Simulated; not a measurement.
**Ba3TeRu: a trial structure relaxed**

Aim: relax Ba3TeRu from this start, cubic perovskite type (Pm-3m, No. 221), and see where it ends.

Program: an electronic-structure code. Level of theory: DFT PBE, scalar-relativistic, plane waves, PAW. These are calculated values, not measurements.

**1. The structure to begin with**

It takes space group Pm-3m (No. 221, cubic). The conventional cell has a = 5.320 Å, b = 5.320 Å, c = 5.320 Å, α = 90.00°, β = 90.00°, γ = 90.00°. Around Ba (site symmetry 4/mmm) lie 2 Ru at 2.66 Å and 8 Ba at 3.76 Å and 4 Te at 3.76 Å. Around Te (site symmetry m-3m) lie 12 Ba at 3.76 Å. Ru (site symmetry m-3m) has 6 Ba at 2.66 Å in its first shell of neighbours.

Structure file:

```xyz
5
Lattice="5.3200 0.0000 0.0000 0.0000 5.3200 0.0000 0.0000 0.0000 5.3200" Properties=species:S:1:pos:R:3 pbc="T T T"
Ba    0.0000    2.6600    2.6600
Ba    2.6600    0.0000    2.6600
Ba    2.6600    2.6600    0.0000
Te    0.0000    0.0000    0.0000
Ru    2.6600    2.6600    2.6600
```

**2. Probe: one point at the start**

input.yaml reads:

```yaml
crystal:
  lattice:
    - [5.3200168448, 0.0, 0.0]
    - [0.0, 5.3200168448, 0.0]
    - [0.0, 0.0, 5.3200168448]
  atoms:
    - { symbol: Ba, position: [0.0, 0.5, 0.5] }
    - { symbol: Ba, position: [0.5, 0.0, 0.5] }
    - { symbol: Ba, position: [0.5, 0.5, 0.0] }
    - { symbol: Te, position: [0.0, 0.0, 0.0] }
    - { symbol: Ru, position: [0.5, 0.5, 0.5] }
basis:
  ecutwfc: 420
kpoints:
  mp_grid: { grid: [4, 4, 4] }
hamiltonian:
  xc: pbe
scf:
  occupations: { method: gaussian, width: 0.1 }
  lower_state_search: "off"
output:
  forces: true
  stress: true
  eigenvalues: true
```

Command:

```bash
$ dft run input.yaml --threads 1 --pin off --max-ram 2560MiB --backend cpu --events-out ev --progress --plain --runs-dir out
```

Log (excerpt; [...] marks lines left out):

```text
[...]
SCF converged after 9 iterations
Free energy (F): -30708.446779 eV
[...]
E sigma→0 (E₀):  -30708.442556 eV
Entropy (-TS):   -0.008446 eV (-1.689 meV/atom)
Fermi energy:    12.810219 eV
[...]
--- Forces (eV/Å), atoms counted from 1 ---
  atom   1  Ba     0.00000000    -0.00000000     0.00000000
  atom   2  Ba     0.00000000    -0.00000000     0.00000000
  atom   3  Ba     0.00000000    -0.00000000    -0.00000000
  atom   4  Te    -0.00000000     0.00000000     0.00000000
  atom   5  Ru     0.00000000    -0.00000000     0.00000000
[...]
--- Stress (GPa, compression-positive) ---
       10.341186      -0.000000       0.000000
        0.000000      10.341186       0.000000
        0.000000       0.000000      10.341186
  P = ⅓ Tr σ = 10.3412 GPa (103.412 kbar)
--- Band table (eV; the first three rows and the last of 10) ---
[...]
```

Wall time 4.1 s (1 thread of Arm Neoverse V2, shared host); peak memory 0.41 GiB.

Read-out: pressure 10.3 GPa, largest force 0.00 eV/Å, gap on this mesh none (metal). Stress or forces are large, so a loose relaxation on a coarse mesh comes first.

**3. A loose first relaxation**

Edit input.yaml of step 2 so:

```diff
@@ -24 +24,6 @@
   eigenvalues: true
+relax:
+  adjacent_minimum: "off"
+  f_tol: 0.04
+  max_steps: 70
+  cell: { stress_tol: 0.4 }
```

Command:

```bash
$ dft run input.yaml --threads 1 --pin off --max-ram 2560MiB --backend cpu --events-out ev --progress --plain --runs-dir out
```

Log:

```text
Warning: RAYON_NUM_THREADS=1 ignored (pool sized by the plan → 1); use --threads N
Engine: dft, aarch64-unknown-linux-gnu
Pseudopotentials: kind: paw
Pseudopotential: Ba, paw, valence charge 10, recommended cutoff 420 eV (normal), Ba.paw
Pseudopotential: Te, paw, valence charge 16, recommended cutoff 420 eV (normal), Te.paw
Pseudopotential: Ru, paw, valence charge 16, recommended cutoff 420 eV (normal), Ru.paw
Functional definition: PBE
  parameter kappa = 0.804
  parameter beta = 0.06672455060314922
  exchange = pbe_x(kappa = kappa, mu = beta*pi^2/3)
  correlation = pbe_c(beta = beta)
Crystal: 5 atoms, lattice volume = 150.570 Å³
Basis set: ecut = 420 eV, 2945 PW (Γ), exchange–correlation on 72×72×72 points (8 copies of the dense FFT grid, shifted against one another)
Bands: 38, of which v1, the nominal top of the filled ones, is band 31 counted from 1 (30 counted from 0)
Symmetry: 48 space group operations
Space group: Pm-3m (ITA 221), of the structure as read, at distance tolerance 5.3e-5 Å
k-points: 10 of 64
Non-local potential: Ba, projectors of the file, l = 0: 3, l = 1: 2, l = 2: 2, l = 3: 2
Non-local potential: Te, projectors of the file, l = 0: 2, l = 1: 2, l = 2: 2, l = 3: 2
Non-local potential: Ru, projectors of the file, l = 0: 3, l = 1: 2, l = 2: 2, l = 3: 1
PAW form: soft (Blöchl's): semilocal exchange-correlation on the pseudo side does not see the compensation charge
PAW one-centre angular grid: Ba, 194 points (default); XC on 64 Gauss nodes
PAW one-centre angular grid: Te, 590 points (default); XC on 64 Gauss nodes
PAW one-centre angular grid: Ru, 590 points (default); XC on 64 Gauss nodes
Initial density: superposition of atomic densities (neutral atoms: chi_scale 0, normalization atom), corrected by the library's trained network
Initial wavefunctions: pseudopotential atomic-orbital guess
Functional: x = pbe(κ = 0.804, μ = 0.2195149727645171), c = pbe(β = 0.06672455060314922)
SCF iter   1: F=—  HF=-30708.661526 eV  |F-HF|=—  |Δ(HF+E_count)|=         —  Δρ=2.51e-2  dr2=2.44e0  ethr=1.77e-3  ⟨swp⟩=10.4  Hψ=1932  notcnv=0
preconditioner: auto → Kerker (q_TF=auto, 2.353 Å⁻¹)  [metal: Δε(μ)=0.082 eV  Ē_g=9.924 eV  σ=0.100 eV  W_gap=0.44  n_scr=26 (ndim 8)  ℏωp=18.7 eV  f_vac=0.000  D(μ)=4.28/eV (n_scr^D=26)]
SCF iter   2: F=—  HF=-30708.522531 eV  |F-HF|=—  |Δ(HF+E_count)|=   1.39e-1  Δρ=1.06e-2  dr2=4.98e-1  ethr=1.77e-3  ⟨swp⟩=1.7  Hψ=480  notcnv=0  defer=5
SCF iter   3: F=—  HF=-30708.472635 eV  |F-HF|=—  |Δ(HF+E_count)|=   4.99e-2  Δρ=4.70e-3  dr2=1.29e-1  ethr=8.03e-4  ⟨swp⟩=1.8  Hψ=511  notcnv=0  defer=5
SCF iter   4: F=—  HF=-30708.451506 eV  |F-HF|=—  |Δ(HF+E_count)|=   2.11e-2  Δρ=2.22e-3  dr2=2.14e-2  ethr=2.09e-4  ⟨swp⟩=2.2  Hψ=564  notcnv=0  defer=5
SCF iter   5: F=—  HF=-30708.446926 eV  |F-HF|=—  |Δ(HF+E_count)|=   4.58e-3  Δρ=4.57e-4  dr2=9.77e-4  ethr=3.45e-5  ⟨swp⟩=1.9  Hψ=571  notcnv=0  defer=11
SCF iter   6: F=—  HF=-30708.446828 eV  |F-HF|=—  |Δ(HF+E_count)|=   9.76e-5  Δρ=1.89e-4  dr2=1.01e-4  ethr=1.58e-6  ⟨swp⟩=2.0  Hψ=632  notcnv=0  defer=11
SCF iter   7: F=—  HF=-30708.446819 eV  |F-HF|=—  |Δ(HF+E_count)|=   9.63e-6  Δρ=8.35e-5  dr2=1.99e-5  ethr=1.62e-7  ⟨swp⟩=2.0  Hψ=630  notcnv=0  defer=11
SCF iter   8: F=—  HF=-30708.446779 eV  |F-HF|=—  |Δ(HF+E_count)|=   3.97e-5  Δρ=2.16e-5  dr2=1.26e-6  ethr=3.20e-8  ⟨swp⟩=2.0  Hψ=630  notcnv=0  defer=11
SCF iter   9: F=-30708.446779 eV  HF=-30708.446779 eV  |F-HF|=9.71e-9  |Δ(HF+E_count)|=   3.46e-8  Δρ=3.42e-6  dr2=2.38e-8  ethr=1.61e-10  ⟨swp⟩=11.6  Hψ=2074  notcnv=0
SCF 1 converged in 9 iterations: F = -30708.446779 eV  dr2 = 2.38e-8
relax step   1: F+E_penalty+E_count = -30708.44677896 eV  Δ(F+E_penalty+E_count) = +0.000e0 eV  max|allowed force component| = 5.535e-29 eV/Å  Δτ_max = 0.0000 Å  P = +10.341 GPa  Ω = 150.570 Å³  (9 SCF iters, dr2 threshold 1.00e-7 eV, accepted)
Crystal: 5 atoms, lattice volume = 173.682 Å³
Basis set: ecut = 420 eV, 3407 PW (Γ), exchange–correlation on 72×72×72 points (8 copies of the dense FFT grid, shifted against one another)
Initial density: handed on by an earlier stage of this run
Initial wavefunctions: those handed on with the density
iter 1 solved again at ethr=9.73e-4 eV; its pass at ethr=3.10e-3 eV (dr2=6.03e-1 eV) is discarded
SCF iter   1: F=—  HF=-30709.426626 eV  |F-HF|=—  |Δ(HF+E_count)|=         —  Δρ=9.67e-3  dr2=5.97e-1  ethr=9.73e-4  ⟨swp⟩=1.8  Hψ=2325  notcnv=0
preconditioner: auto → Resta (q_TF=auto, 2.298 Å⁻¹)  ε∞=4.2  [insulator: Δε(μ)=0.289 eV  Ē_g=9.683 eV  σ=0.100 eV  W_gap=0.93  n_scr=32 (ndim 8)  ℏωp=17.4 eV  f_vac=0.000  D(μ)=1.02/eV (n_scr^D=0)  ε∞_Penn≈4.2]
SCF iter   2: F=—  HF=-30709.315370 eV  |F-HF|=—  |Δ(HF+E_count)|=   1.11e-1  Δρ=4.78e-3  dr2=1.63e-1  ethr=9.62e-4  ⟨swp⟩=2.2  Hψ=733  notcnv=0
SCF iter   3: F=—  HF=-30709.273431 eV  |F-HF|=—  |Δ(HF+E_count)|=   4.19e-2  Δρ=1.04e-3  dr2=4.10e-3  ethr=2.63e-4  ⟨swp⟩=2.3  Hψ=630  notcnv=0  defer=9
SCF iter   4: F=—  HF=-30709.273396 eV  |F-HF|=—  |Δ(HF+E_count)|=   3.48e-5  Δρ=4.02e-4  dr2=4.33e-4  ethr=6.61e-6  ⟨swp⟩=2.0  Hψ=645  notcnv=0  defer=9
SCF iter   5: F=—  HF=-30709.273208 eV  |F-HF|=—  |Δ(HF+E_count)|=   1.88e-4  Δρ=1.34e-4  dr2=6.65e-5  ethr=6.99e-7  ⟨swp⟩=2.1  Hψ=607  notcnv=0  defer=9
SCF iter   6: F=—  HF=-30709.273206 eV  |F-HF|=—  |Δ(HF+E_count)|=   1.77e-6  Δρ=2.65e-5  dr2=2.23e-6  ethr=1.07e-7  ⟨swp⟩=2.0  Hψ=569  notcnv=0  defer=9
SCF iter   7: F=-30709.273207 eV  HF=-30709.273207 eV  |F-HF|=1.21e-8  |Δ(HF+E_count)|=   6.10e-7  Δρ=6.90e-6  dr2=1.44e-7  ethr=8.06e-10  ⟨swp⟩=12.2  Hψ=2158  notcnv=0
SCF 2 converged in 7 iterations: F = -30709.273207 eV  dr2 = 1.44e-7
relax step   2: F+E_penalty+E_count = -30709.27320697 eV  Δ(F+E_penalty+E_count) = -8.264e-1 eV  max|allowed force component| = 1.110e-29 eV/Å  Δτ_max = 0.0000 Å  P = +2.275 GPa  Ω = 173.682 Å³  energy of the carried Pulay correction = -1.908e-3 eV  (7 SCF iters, dr2 threshold 5.00e-7 eV, accepted)
Crystal: 5 atoms, lattice volume = 181.529 Å³
Basis set: ecut = 420 eV, 3575 PW (Γ), exchange–correlation on 72×72×72 points (8 copies of the dense FFT grid, shifted against one another)
iter 1 solved again at ethr=4.84e-5 eV; its pass at ethr=3.10e-3 eV (dr2=3.00e-2 eV) is discarded
SCF iter   1: F=—  HF=-30709.356968 eV  |F-HF|=—  |Δ(HF+E_count)|=         —  Δρ=2.35e-3  dr2=3.06e-2  ethr=4.84e-5  ⟨swp⟩=2.6  Hψ=2205  notcnv=0
preconditioner: auto → Kerker (q_TF=auto, 2.281 Å⁻¹)  [metal: Δε(μ)=0.057 eV  Ē_g=9.570 eV  σ=0.100 eV  W_gap=0.31  n_scr=32 (ndim 8)  ℏωp=17.0 eV  f_vac=0.000  D(μ)=4.20/eV (n_scr^D=26)]
SCF iter   2: F=—  HF=-30709.351675 eV  |F-HF|=—  |Δ(HF+E_count)|=   5.29e-3  Δρ=1.47e-3  dr2=1.38e-2  ethr=4.84e-5  ⟨swp⟩=1.9  Hψ=462  notcnv=0
SCF iter   3: F=—  HF=-30709.348039 eV  |F-HF|=—  |Δ(HF+E_count)|=   3.64e-3  Δρ=3.28e-4  dr2=4.25e-4  ethr=2.22e-5  ⟨swp⟩=2.0  Hψ=508  notcnv=0
SCF iter   4: F=—  HF=-30709.347835 eV  |F-HF|=—  |Δ(HF+E_count)|=   2.05e-4  Δρ=1.35e-4  dr2=6.92e-5  ethr=6.85e-7  ⟨swp⟩=2.0  Hψ=674  notcnv=0
SCF iter   5: F=—  HF=-30709.347838 eV  |F-HF|=—  |Δ(HF+E_count)|=   3.14e-6  Δρ=5.78e-5  dr2=9.06e-6  ethr=1.12e-7  ⟨swp⟩=2.1  Hψ=682  notcnv=0
SCF iter   6: F=—  HF=-30709.347839 eV  |F-HF|=—  |Δ(HF+E_count)|=   1.47e-6  Δρ=1.70e-5  dr2=8.32e-7  ethr=1.46e-8  ⟨swp⟩=2.1  Hψ=631  notcnv=0
SCF iter   7: F=-30709.347839 eV  HF=-30709.347839 eV  |F-HF|=1.79e-8  |Δ(HF+E_count)|=   1.51e-7  Δρ=4.87e-6  dr2=8.80e-8  ethr=8.06e-10  ⟨swp⟩=8.5  Hψ=1980  notcnv=0
SCF 3 converged in 7 iterations: F = -30709.347839 eV  dr2 = 8.80e-8
relax step   3: F+E_penalty+E_count = -30709.34783948 eV  Δ(F+E_penalty+E_count) = -7.463e-2 eV  max|allowed force component| = 4.010e-29 eV/Å  Δτ_max = 0.0000 Å  P = +0.880 GPa  Ω = 181.529 Å³  energy of the carried Pulay correction = -2.496e-3 eV  (7 SCF iters, dr2 threshold 5.00e-7 eV, accepted)
Crystal: 5 atoms, lattice volume = 189.020 Å³
Basis set: ecut = 420 eV, 3743 PW (Γ), exchange–correlation on 72×72×72 points (8 copies of the dense FFT grid, shifted against one another)
iter 1 solved again at ethr=4.27e-5 eV; its pass at ethr=3.10e-3 eV (dr2=2.65e-2 eV) is discarded
SCF iter   1: F=—  HF=-30709.372460 eV  |F-HF|=—  |Δ(HF+E_count)|=         —  Δρ=2.42e-3  dr2=2.73e-2  ethr=4.27e-5  ⟨swp⟩=2.6  Hψ=2255  notcnv=0
preconditioner: auto → Kerker (q_TF=auto, 2.266 Å⁻¹)  [metal: Δε(μ)=0.009 eV  Ē_g=9.509 eV  σ=0.100 eV  W_gap=0.05  n_scr=32 (ndim 8)  ℏωp=16.6 eV  f_vac=0.000  D(μ)=6.07/eV (n_scr^D=32)]
SCF iter   2: F=—  HF=-30709.367677 eV  |F-HF|=—  |Δ(HF+E_count)|=   4.78e-3  Δρ=1.38e-3  dr2=1.04e-2  ethr=4.27e-5  ⟨swp⟩=2.0  Hψ=453  notcnv=0
SCF iter   3: F=—  HF=-30709.365010 eV  |F-HF|=—  |Δ(HF+E_count)|=   2.67e-3  Δρ=3.74e-4  dr2=7.09e-4  ethr=1.68e-5  ⟨swp⟩=2.0  Hψ=536  notcnv=0
SCF iter   4: F=—  HF=-30709.365060 eV  |F-HF|=—  |Δ(HF+E_count)|=   5.04e-5  Δρ=2.84e-4  dr2=3.23e-4  ethr=1.14e-6  ⟨swp⟩=2.0  Hψ=660  notcnv=0
SCF iter   5: F=—  HF=-30709.364773 eV  |F-HF|=—  |Δ(HF+E_count)|=   2.87e-4  Δρ=6.71e-5  dr2=1.83e-5  ethr=5.21e-7  ⟨swp⟩=2.0  Hψ=484  notcnv=0
SCF iter   6: F=—  HF=-30709.364780 eV  |F-HF|=—  |Δ(HF+E_count)|=   6.68e-6  Δρ=4.48e-5  dr2=5.18e-6  ethr=2.95e-8  ⟨swp⟩=2.0  Hψ=680  notcnv=0
SCF iter   7: F=—  HF=-30709.364780 eV  |F-HF|=—  |Δ(HF+E_count)|=   4.61e-7  Δρ=1.21e-5  dr2=5.95e-7  ethr=8.35e-9  ⟨swp⟩=2.1  Hψ=616  notcnv=0
SCF iter   8: F=-30709.364780 eV  HF=-30709.364780 eV  |F-HF|=8.87e-8  |Δ(HF+E_count)|=   8.03e-8  Δρ=7.30e-6  dr2=1.74e-7  ethr=8.06e-10  ⟨swp⟩=7.7  Hψ=1962  notcnv=0
SCF 4 converged in 8 iterations: F = -30709.364780 eV  dr2 = 1.74e-7
relax step   4: F+E_penalty+E_count = -30709.36478011 eV  Δ(F+E_penalty+E_count) = -1.694e-2 eV  max|allowed force component| = 2.726e-29 eV/Å  Δτ_max = 0.0000 Å  P = -0.092 GPa  Ω = 189.020 Å³  energy of the carried Pulay correction = -3.032e-3 eV  (8 SCF iters, dr2 threshold 5.00e-7 eV, accepted)
Basis set: ecut = 420 eV, 3743 PW (Γ), exchange–correlation on 80×80×80 points (8 copies of the dense FFT grid, shifted against one another)
Initial wavefunctions: pseudopotential atomic-orbital guess (no wavefunctions were taken with the density)
iter 1 solved again at ethr=3.03e-7 eV; its pass at ethr=3.10e-3 eV (dr2=1.88e-4 eV) is discarded
SCF iter   1: F=—  HF=-30709.367710 eV  |F-HF|=—  |Δ(HF+E_count)|=         —  Δρ=4.80e-4  dr2=5.00e-5  ethr=3.03e-7  ⟨swp⟩=3.3  Hψ=3104  notcnv=0
preconditioner: auto → Kerker (q_TF=auto, 2.266 Å⁻¹)  [metal: Δε(μ)=0.008 eV  Ē_g=9.491 eV  σ=0.100 eV  W_gap=0.05  n_scr=32 (ndim 8)  ℏωp=16.6 eV  f_vac=0.000  D(μ)=6.06/eV (n_scr^D=32)]
SCF iter   2: F=—  HF=-30709.370521 eV  |F-HF|=—  |Δ(HF+E_count)|=   2.81e-3  Δρ=2.40e-4  dr2=6.87e-6  ethr=8.06e-8  ⟨swp⟩=2.0  Hψ=467  notcnv=0
SCF iter   3: F=—  HF=-30709.371345 eV  |F-HF|=—  |Δ(HF+E_count)|=   8.23e-4  Δρ=9.13e-5  dr2=2.52e-6  ethr=1.11e-8  ⟨swp⟩=2.0  Hψ=581  notcnv=0
SCF iter   4: F=—  HF=-30709.371470 eV  |F-HF|=—  |Δ(HF+E_count)|=   1.25e-4  Δρ=2.54e-6  dr2=1.59e-8  ethr=4.06e-9  ⟨swp⟩=2.0  Hψ=496  notcnv=0
iter 5 did not close the SCF: its close was put off for the readings that it lacked (scf_convergence_deferred on its scf_iter line)
SCF iter   5: F=-30709.371470 eV  HF=-30709.371470 eV  |F-HF|=2.07e-10  |Δ(HF+E_count)|=   4.71e-9  Δρ=8.25e-7  dr2=2.52e-9  ethr=2.56e-11  ⟨swp⟩=2.0  Hψ=677  notcnv=0
SCF iter   6: F=-30709.371470 eV  HF=-30709.371470 eV  |F-HF|=2.55e-11  |Δ(HF+E_count)|=   1.42e-9  Δρ=1.85e-7  dr2=1.30e-10  ethr=4.07e-12  ⟨swp⟩=4.9  Hψ=1751  notcnv=0
SCF 5 converged in 6 iterations: F = -30709.371470 eV  dr2 = 1.30e-10
relax step   5: F+E_penalty+E_count = -30709.37146996 eV  Δ(F+E_penalty+E_count) = -6.690e-3 eV  max|allowed force component| = 2.679e-29 eV/Å  Δτ_max = 0.0000 Å  P = -0.012 GPa  Ω = 189.020 Å³  stress off target by 1.16e-2 GPa  SCF on the basis re-selected at this cell (its energy is not comparable with the rows above)  (6 SCF iters)
basis re-selected at this cell: Δ(F+E_penalty+E_count) = -6.690e-3 eV, ΔP = +0.080 GPa vs the last step (what re-selecting the basis moved, of the pressure what is left beyond the Pulay correction that the steps carried, after the strain that the cell walked since its last selection, with what the two solves' SCF thresholds leave and, on support functions, any second-order correction that the steps lacked; it is no measure of the basis error at this ecutwfc). The dense FFT grid was sized anew with the basis: this SCF ran on 40×40×40 points, the steps before it on 36×36×36, so part of this shift can come from that change (see relax.cell in the input reference). This SCF's stress stands 1.16e-2 GPa from its target on what of the cell is left free (relax.cell.stress_tol is 4.00e-1 GPa) and its largest allowed force component is 2.68e-29 eV/Å (relax.f_tol is 4.00e-2 eV/Å): within both
SCF converged after 6 iterations
Free energy (F): -30709.371470 eV
Harris-Foulkes:  -30709.371470 eV  (|F-HF|=2.55e-11)
Internal energy: -30709.341224 eV  (E = F + TS)
E sigma→0 (E₀):  -30709.356347 eV
Entropy (-TS):   -0.030246 eV (-6.049 meV/atom)
Fermi energy:    9.743432 eV
--- Per-component energies (eV) ---
  E_band       = -641.527509
  E_kinetic    = 1212.623503
  E_local      = -5095.744774  (includes V_loc(G=0)·N_el)
  E_nonlocal   = 211.209127
  E_hartree    = 2249.210766
  E_xc         = -820.710428
  E_vxc        = -752.930060  (∫ρ·V_xc dr)
  E_paw        = -23804.917306  (= ΣΔE_a)
  E_vpaw       = -715.106459  (= ΣTr[D̂ρ^β])
  E_aug_tail   = -0.000396  (compensation charges beyond the density's cutoff)
  E_ewald      = -4661.011715
  E_smearing   = -0.030246  (= −TS)
  E_closure    = 0.000000  (closes the sum)
  Σ components = -30709.371470   (vs F -30709.371470, Δ=0.00e0)
--- Forces (eV/Å), atoms counted from 1 ---
  atom   1  Ba    -0.00000000    -0.00000000     0.00000000
  atom   2  Ba    -0.00000000     0.00000000    -0.00000000
  atom   3  Ba     0.00000000    -0.00000000    -0.00000000
  atom   4  Te     0.00000000     0.00000000     0.00000000
  atom   5  Ru     0.00000000    -0.00000000     0.00000000
  max |Σ_I F_I| component: 3.43e-29 eV/Å
--- Stress (GPa, compression-positive) ---
       -0.011570      -0.000000      -0.000000
       -0.000000      -0.011570       0.000000
       -0.000000       0.000000      -0.011570
  P = ⅓ Tr σ = -0.0116 GPa (-0.116 kbar)
--- Band table (eV; the first three rows and the last of 10) ---
  k-point 0: bands = ["-61.9365", "-32.0589", "-32.0589", "-32.0589", "-27.3685", "-27.3685", "-27.3685", "-27.3676", "-27.3676", "-18.7696", "-18.6347", "-18.6347", "-4.3888", "-4.3888", "-4.3888", "-3.9271", "-3.9271", "-3.9271", "-3.6461", "-3.6461", "-3.6461", "-1.4660", "6.8218", "6.9931", "6.9931", "6.9931", "7.2280", "7.2280", "7.2280", "7.5699", "7.5699", "9.2986", "9.2986", "9.5583", "11.5066", "11.5066", "11.5066", "13.3437"]
  k-point 1: bands = ["-61.9365", "-32.0593", "-32.0589", "-32.0589", "-27.3685", "-27.3685", "-27.3685", "-27.3676", "-27.3676", "-18.7503", "-18.6453", "-18.6345", "-4.3560", "-4.3317", "-4.3317", "-3.9588", "-3.9588", "-3.9383", "-3.8504", "-3.6873", "-3.6873", "-1.3898", "6.4713", "6.9166", "6.9166", "7.0223", "7.2693", "7.4947", "7.4947", "7.5757", "8.1754", "9.7410", "9.7809", "10.4624", "11.4424", "11.5543", "11.5543", "12.8832"]
  k-point 2: bands = ["-61.9365", "-32.0597", "-32.0589", "-32.0589", "-27.3685", "-27.3685", "-27.3685", "-27.3676", "-27.3676", "-18.7248", "-18.6620", "-18.6343", "-4.2474", "-4.2474", "-4.2144", "-4.1541", "-4.0231", "-4.0231", "-3.9495", "-3.7230", "-3.7230", "-1.3161", "6.0851", "6.8232", "6.8232", "7.0525", "7.3345", "7.5808", "7.8692", "7.8692", "9.8040", "10.2539", "10.4516", "11.0936", "11.1020", "11.1020", "11.3635", "11.4053"]
  k-point 9: bands = ["-61.9365", "-32.0597", "-32.0597", "-32.0597", "-27.3685", "-27.3685", "-27.3685", "-27.3676", "-27.3676", "-18.6609", "-18.6609", "-18.6609", "-4.7977", "-4.3731", "-4.3731", "-4.3731", "-3.8853", "-3.8853", "-3.6773", "-3.6773", "-3.6773", "-1.4171", "6.9740", "6.9740", "6.9740", "8.2557", "8.2557", "8.2557", "8.7991", "8.7991", "8.7991", "9.2384", "9.2384", "10.5856", "11.4750", "11.4750", "11.4750", "11.5560"]
--- Relaxed structure (4 steps of the walk, 4 accepted, 1 SCFs on fresh bases) ---
  F+E_penalty+E_count = -30709.37146996 eV   max|allowed force component| = 2.679e-29 eV/Å   (the final SCF, on the basis selected at the relaxed cell)
  cell:  # Å, volume = 189.0203 Å³
    - [5.738998683940402, -2.5638942384655077e-33, 2.567906592516314e-34]
    - [-5.095689644524562e-34, 5.738998683940402, -1.1555579666323415e-33]
    - [2.567906592516314e-34, -1.1555579666323415e-33, 5.738998683940402]
  atoms:
    - { symbol: Ba, position: [5.439663902543777e-36, 0.5, 0.5] }
    - { symbol: Ba, position: [0.5, -2.1306135909412165e-36, 0.5] }
    - { symbol: Ba, position: [0.5, 0.5, -9.427493765964759e-38] }
    - { symbol: Te, position: [-9.844660364273098e-36, 6.354130797739427e-36, 6.5992456355870965e-37] }
    - { symbol: Ru, position: [0.5, 0.5, 0.5] }
```

Run time: 19 s. Hardware: 1 thread of Arm Neoverse V2, shared host; peak memory 0.45 GiB.

The steps of the relaxation:

```
step  energy from step 1 (eV/cell)  largest force component (eV/Å)  pressure (GPa)  volume (Å³)
   1                        0.0000                          0.0000           10.34       150.57
   2                       -0.8264                          0.0000            2.28       173.68
   3                       -0.9011                          0.0000            0.88       181.53
   4                       -0.9180                          0.0000           -0.09       189.02
   5                       -0.9247                          0.0000           -0.01       189.02
```

Step 1 is the start. Step 5 repeats the geometry before it on a plane-wave basis chosen anew for that cell, so its energy need not be comparable with the rows above.

|  | before | after | change |
| --- | --- | --- | --- |
| a (Å) | 5.320 | 5.739 | +7.9 % |
| b (Å) | 5.320 | 5.739 | +7.9 % |
| c (Å) | 5.320 | 5.739 | +7.9 % |
| volume (Å³/atom) | 30.11 | 37.80 | +25.5 % |
| shortest distance (Å) | 2.660 | 2.869 | +7.9 % |
| space group (0.01 Å) | Pm-3m | Pm-3m | same |

Forces and stress were held to the start's 48 operations: a distortion of lower symmetry was not tested.

(Part 1 of 4 ends here.)
